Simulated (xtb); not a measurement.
# A workflow on C2H4GaN (SMILES N=C=[CH][GaH2]), part 2 of 2

xtb 6.7.1 later snapshot. Earlier steps stand in the parts before.

## Step 4: C2H3GaN−: an optimisation with harmonic vibrations at GFN2-xTB (run 3)

Input file struc.xyz:

```xyz
7

N      0.33690000     2.06170000    -0.85460000
C      0.36560000     1.11490000    -0.09600000
C      0.47230000     0.02570000     0.62280000
Ga    -0.38130000    -1.59360000     0.00720000
H     -0.41140000     2.74060000    -0.77020000
H     -0.23190000    -2.88640000     0.87630000
H     -1.19060000    -1.53680000    -1.33070000
```

Started as:

```bash
$ xtb struc.xyz --gfn 2 --chrg -1 --ohess > run.log 2> xtb.err
```

The log of the run, cut to the lines that bear on the results:

```text
* xtb version 6.7.1
[...]
          :  # basis functions                  25          :
[...]
          :  # electrons                        20          :
[...]
          :  Hamiltonian                  GFN2-xTB          :
[...]
          :  net charge                         -1          :
          :  unpaired electrons                  0          :
[...]
   *** convergence criteria satisfied after 14 iterations ***
[...]
   *** GEOMETRY OPTIMIZATION CONVERGED AFTER 15 ITERATIONS ***
[...]
   *** convergence criteria satisfied after 3 iterations ***
[...]
         ::                     SUMMARY                     ::
         :::::::::::::::::::::::::::::::::::::::::::::::::::::
         :: total energy             -10.029410972148 Eh    ::
         :: gradient norm              0.000550526385 Eh/a0 ::
         :: HOMO-LUMO gap              3.022978115803 eV    ::
         ::.................................................::
         :: SCC energy               -10.180398408985 Eh    ::
         :: -> isotropic ES            0.115037922699 Eh    ::
         :: -> anisotropic ES          0.015201022433 Eh    ::
         :: -> anisotropic XC          0.005346600629 Eh    ::
         :: -> dispersion             -0.004254254245 Eh    ::
         :: repulsion energy           0.150987436837 Eh    ::
         :: add. restraining           0.000000000000 Eh    ::
         :: total charge              -1.000000000000 e     ::
         :::::::::::::::::::::::::::::::::::::::::::::::::::::
[...]
        10        2.0000           -0.1571842              -4.2772 (HOMO)
        11                         -0.0460919              -1.2542 (LUMO)
[...]
     #   Z          covCN         q      C6AA      α(0)
     1   7          1.771    -0.414    31.705     8.338
     2   6          1.958     0.069    29.339     8.747
     3   6          1.853    -0.206    37.196     9.852
     4  31          2.688    -0.175   223.442    33.522
     5   1          0.860     0.081     1.977     2.203
     6   1          0.880    -0.187     9.883     4.921
     7   1          0.870    -0.168     8.743     4.630
[...]
          | TOTAL ENERGY              -10.029410972149 Eh   |
          | TOTAL ENTHALPY             -9.990628516270 Eh   |
          | TOTAL FREE ENERGY         -10.027912841355 Eh   |
          | GRADIENT NORM               0.000550983348 Eh/α |
[...]
```

Standard error:

```text
normal termination of xtb
```

It also wrote xtbopt.xyz:

```text
7
 energy: -10.029410972148 gnorm: 0.000550526385 xtb: 6.7.1
N            0.45875358316352        2.30689131793483       -0.73559910238483
C            0.26849862647370        1.16859491647403       -0.23973348490926
C            0.37827991501190        0.08030703179920        0.41709318804866
Ga          -0.38302212513255       -1.58115223886013       -0.07521732810367
H           -0.23716452372601        3.02339815070715       -0.55482348062947
H           -0.26563718824806       -2.83889229393065        0.93701712256839
H           -1.26011406824061       -2.23304413345642       -1.29393315391707
```

Wall time 0.15 s (1 thread of Arm Neoverse V1, shared host).

## Step 5: C2H3GaN−: an optimisation with harmonic vibrations at GFN2-xTB (run 4)

Input file input.xyz:

```xyz
7

N      0.33690     2.06170    -0.85460
C      0.36560     1.11490    -0.09600
C      0.47230     0.02570     0.62280
Ga    -0.38130    -1.59360     0.00720
H      1.04050     0.07390     1.54520
H     -0.23190    -2.88640     0.87630
H     -1.19060    -1.53680    -1.33070
```

Started as:

```bash
$ xtb input.xyz --gfn 2 -c -1 --ohess > input.out
```

The log of the run:

```text
* xtb version 6.7.1
   ID    Z sym.   atoms
    1    7 N      1
    2    6 C      2, 3
    3   31 Ga     4
    4    1 H      5-7

           -------------------------------------------------
          |                Calculation Setup                |
           -------------------------------------------------

          program call               : xtb input.xyz --gfn 2 -c -1 --ohess
          coordinate file            : input.xyz
          omp threads                :                     1

           -------------------------------------------------
          |                 G F N 2 - x T B                 |
           -------------------------------------------------

      * Hamiltonian:
        H0-scaling (s, p, d)           1.850000    2.230000    2.230000
        zeta-weighting                 0.500000
      * Dispersion:
        s8                             2.700000
        a1                             0.520000
        a2                             5.000000
        s9                             5.000000
      * Repulsion:
        kExp                           1.500000    1.000000
        rExp                           1.000000
      * Coulomb:
        alpha                          2.000000
        third order                    shell-resolved
        anisotropic                    true
        a3                             3.000000
        a5                             4.000000
        cn-shift                       1.200000
        cn-exp                         4.000000
        max-rad                        5.000000

          ...................................................
          :                      SETUP                      :
          :.................................................:
          :  # basis functions                  25          :
          :  # atomic orbitals                  24          :
          :  # shells                           12          :
          :  # electrons                        20          :
          :  max. iterations                   250          :
          :  Hamiltonian                  GFN2-xTB          :
          :  restarted?                      false          :
          :  GBSA solvation                  false          :
          :  PC potential                    false          :
          :  electronic temp.          300.0000000     K    :
          :  accuracy                    1.0000000          :
          :  -> integral cutoff          0.2500000E+02      :
          :  -> integral neglect         0.1000000E-07      :
          :  -> SCF convergence          0.1000000E-05 Eh   :
          :  -> wf. convergence          0.1000000E-03 e    :
          :  Broyden damping             0.4000000          :
          :  net charge                         -1          :
          :  unpaired electrons                  0          :
          ...................................................

 iter      E             dE          RMSdq      gap      omega  full diag
   1    -10.1515447 -0.101515E+02  0.142E+01    2.13       0.0  T
   2    -10.1859324 -0.343877E-01  0.985E+00    2.62       1.0  T
   3    -10.1815620  0.437037E-02  0.283E+00    2.35       1.0  T
   4    -10.1871178 -0.555583E-02  0.169E+00    2.74       1.0  T
   5    -10.1923722 -0.525442E-02  0.986E-01    2.72       1.0  T
   6    -10.1946225 -0.225029E-02  0.351E-01    2.70       1.0  T
   7    -10.1947854 -0.162837E-03  0.247E-01    2.71       1.0  T
   8    -10.1950405 -0.255099E-03  0.297E-01    2.66       1.0  T
   9    -10.1945604  0.480045E-03  0.622E-01    2.67       1.0  T
  10    -10.2004131 -0.585264E-02  0.183E+00    2.20       1.0  T
  11    -10.1961549  0.425812E-02  0.630E-01    2.43       1.0  T
  12    -10.1966397 -0.484794E-03  0.845E-01    2.38       1.0  T
  13    -10.1952239  0.141582E-02  0.481E-01    2.58       1.0  T
  14    -10.1949881  0.235842E-03  0.433E-01    2.64       1.0  T
  15    -10.1948836  0.104432E-03  0.442E-01    2.67       1.0  T
  16    -10.1945590  0.324682E-03  0.542E-01    2.62       1.0  T
  17    -10.1946609 -0.101913E-03  0.484E-01    2.64       1.0  T
  18    -10.1954246 -0.763723E-03  0.401E-01    2.55       1.0  T
  19    -10.1965810 -0.115639E-02  0.734E-01    2.39       1.0  T
  20    -10.1989826 -0.240164E-02  0.134E+00    2.26       1.0  T
  21    -10.2180033 -0.190207E-01  0.388E+00    2.04       1.0  T
  22    -11.0134041 -0.795401E+00  0.151E+01    2.16       1.0  T
  23    -10.9775557  0.358484E-01  0.151E+01    2.17       1.0  T
  24    -10.8397456  0.137810E+00  0.135E+01    2.21       1.0  T
  25    -14.2613817 -0.342164E+01  0.133E+01    1.70       1.0  T
  26    -13.0436106  0.121777E+01  0.132E+01    1.83       1.0  T
  27    -13.9771894 -0.933579E+00  0.133E+01    1.73       1.0  T
[... 210 lines of this table left out ...]
 238    -15.0417282 -0.992928E+00  0.348E+01    0.59       1.0  T
 239    -13.9551644  0.108656E+01  0.477E+01    0.12       1.0  T
 240    -14.6125188 -0.657354E+00  0.515E+01    0.24       1.0  T
 241    -13.5785887  0.103393E+01  0.543E+01    0.38       1.0  T
 242    -13.0193564  0.559232E+00  0.631E+01    0.39       1.0  T
 243    -12.8020342  0.217322E+00  0.667E+01    0.44       1.0  T
 244    -12.8746138 -0.725796E-01  0.650E+01    0.48       1.0  T
 245    -12.8457304  0.288834E-01  0.649E+01    0.49       1.0  T
 246    -13.3881612 -0.542431E+00  0.534E+01    0.39       1.0  T
 247    -15.0044262 -0.161627E+01  0.412E+01    0.46       1.0  T
 248    -15.1526382 -0.148212E+00  0.372E+01    0.47       1.0  T
 249    -14.4336517  0.718986E+00  0.390E+01    0.05       1.0  T
 250    -14.8169860 -0.383334E+00  0.391E+01    0.17       1.0  T

   *** convergence criteria cannot be satisfied within 250 iterations ***

         #    Occupation            Energy/Eh            Energy/eV
      -------------------------------------------------------------
         1        2.0000          -21.2935482            -579.4269
       ...           ...                  ...                  ...
         4        2.0000           -1.0536627             -28.6716
         5        2.0000           -0.8859346             -24.1075
         6        2.0000           -0.8370973             -22.7786
         7        2.0000           -0.7917708             -21.5452
         8        2.0000           -0.6824429             -18.5702
         9        2.0000           -0.6166505             -16.7799
        10        1.9291           -0.6064075             -16.5012 (HOMO)
        11        0.0709           -0.6001309             -16.3304 (LUMO)
        12                         -0.4152408             -11.2993
        13                         -0.3631115              -9.8808
        14                         -0.3562954              -9.6953
        15                         -0.1571325              -4.2758
       ...                                ...                  ...
        24                          4.2245321             114.9554
      -------------------------------------------------------------
                  HL-Gap            0.0062765 Eh            0.1708 eV
             Fermi-level           -0.6032692 Eh          -16.4158 eV

 SCC (total)                   0 d,  0 h,  0 min,  0.282 sec
 SCC setup                      ...        0 min,  0.000 sec (  0.021%)
 Dispersion                     ...        0 min,  0.000 sec (  0.011%)
 classical contributions        ...        0 min,  0.000 sec (  0.002%)
 integral evaluation            ...        0 min,  0.001 sec (  0.181%)
 iterations                     ...        0 min,  0.280 sec ( 99.472%)
 molecular gradient             ...        0 min,  0.001 sec (  0.271%)
 printout                       ...        0 min,  0.000 sec (  0.036%)

########################################################################
[ERROR] Program stopped due to fatal error
-3- Single point calculation terminated
-2- xtb_calculator_singlepoint: Electronic structure method terminated
-1- scf: Self consistent charge iterator did not converge
########################################################################
```

Standard error:

```text
ERROR STOP
Error termination. Backtrace:
abnormal termination of xtb
```

Wall time 0.31 s (1 thread of Arm Neoverse V1, shared host).

The iterations ended before the threshold was met.

## Step 6: Outcome

What follows sums up all 2 parts.

| quantity | value |
| --- | --- |
| run 1, GFN2-xTB: total energy at the end | -10.34464 Eh |
| run 1, GFN2-xTB: dipole moment | 1.64 D |
| run 1, GFN2-xTB: HOMO energy | -10.34 eV |
| run 1, GFN2-xTB: LUMO energy | -6.62 eV |
| run 1, GFN2-xTB: HOMO–LUMO gap | 3.72 eV |
| run 1, GFN2-xTB: dispersion energy | -10.71 kJ/mol |
| run 1, GFN2-xTB: mean polarisability (D4 model) | 69.1 bohr³ |
| run 1, GFN2-xTB: lowest harmonic wavenumber | 68 cm⁻¹ |
| run 1, GFN2-xTB: highest harmonic wavenumber | 3439 cm⁻¹ |
| run 1, GFN2-xTB: zero-point energy | 114.5 kJ/mol |
| C2H3GaN−, run 2: total energy at the end | -10.04746 Eh |
| C2H3GaN−, run 2: HOMO energy | -4.07 eV |
| C2H3GaN−, run 2: LUMO energy | -0.26 eV |
| C2H3GaN−, run 2: HOMO–LUMO gap | 3.81 eV |
| C2H3GaN−, run 2: dispersion energy | -24.59 kJ/mol |
| C2H3GaN−, run 2: mean polarisability (D4 model) | 121.0 bohr³ |
| C2H3GaN−, run 2: lowest harmonic wavenumber | 44 cm⁻¹ |
| C2H3GaN−, run 2: highest harmonic wavenumber | 3271 cm⁻¹ |
| C2H3GaN−, run 2: zero-point energy | 89.0 kJ/mol |
| C2H3GaN−, run 3: total energy at the end | -10.02941 Eh |
| C2H3GaN−, run 3: HOMO energy | -4.28 eV |
| C2H3GaN−, run 3: LUMO energy | -1.25 eV |
| C2H3GaN−, run 3: HOMO–LUMO gap | 3.02 eV |
| C2H3GaN−, run 3: dispersion energy | -11.17 kJ/mol |
| C2H3GaN−, run 3: mean polarisability (D4 model) | 72.2 bohr³ |
| C2H3GaN−, run 3: lowest harmonic wavenumber | 78 cm⁻¹ |
| C2H3GaN−, run 4 | no result (not converged) |

What this shows: All 18 modes (run 1, GFN2-xTB) are real, so the shape is a minimum at this level. All 15 modes (C2H3GaN−, run 2) are real, so the shape is a minimum at this level. Mulliken charges (C2H3GaN−, run 2) run from -0.57 on H7 to +0.08 on H5. All 15 modes (C2H3GaN−, run 3) are real, so the shape is a minimum at this level. Mulliken charges (C2H3GaN−, run 3) run from -0.41 on N1 to +0.08 on H5. 1 of the 4 runs did not end normally.
